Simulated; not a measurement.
# TlRh2: the cost of one run

Program: an electronic-structure code. Level of theory: DFT PBE, scalar-relativistic, plane waves, PAW. These are calculated values, not measurements.

### 1 The starting structure

The structure is tetragonal, space group I4/mmm (No. 139). The conventional cell has a = 4.497 Å, b = 4.497 Å, c = 5.830 Å, α = 90.00°, β = 90.00°, γ = 90.00°. Around Tl (site symmetry 4/mmm) lie 8 Rh at 2.68 Å. Around Rh (site symmetry -4m2) lie 4 Tl at 2.68 Å and 2 Rh at 2.91 Å.

Coordinates:

```
CELL_PARAMETERS angstrom
-2.24827 2.24827 2.91484
2.24827 -2.24827 2.91484
2.24827 2.24827 -2.91484
ATOMIC_POSITIONS crystal
Tl 0.00000 0.00000 0.00000
Rh 0.75000 0.25000 0.50000
Rh 0.25000 0.75000 0.50000
```

Recipe of the guess: species swapped into a database cell of Ag2Te (I4/mmm, No. 139), with Rh on the Ag sites and Tl on the Te sites. Lengths come from tabulated atomic sizes and are only a guess.

### 2 The guess as it stands, on a coarse mesh

input.yaml

```yaml
crystal:
  lattice:
    - [-2.2482702, 2.2482702, 2.91483842]
    - [2.2482702, -2.2482702, 2.91483842]
    - [2.2482702, 2.2482702, -2.91483842]
  atoms:
    - { symbol: Tl, position: [0.0, 0.0, 0.0] }
    - { symbol: Rh, position: [0.75, 0.25, 0.5] }
    - { symbol: Rh, position: [0.25, 0.75, 0.5] }
basis:
  ecutwfc: 420
kpoints:
  mp_grid: { grid: [6, 6, 6] }
hamiltonian:
  xc: pbe
scf:
  occupations: { method: gaussian, width: 0.1 }
  lower_state_search: "off"
output:
  forces: true
  stress: true
  eigenvalues: true
```

Started as:

```console
$ dft run input.yaml --threads 1 --pin off --max-ram 2560MiB --backend cpu --events-out ev --progress --plain --runs-dir out
```

**Question.** How long does this run take on 1 thread of Intel Xeon 6975P-C (Granite Rapids), shared host, and how much memory does it need?

About 1.2 s, with a peak of 0.44 GiB.
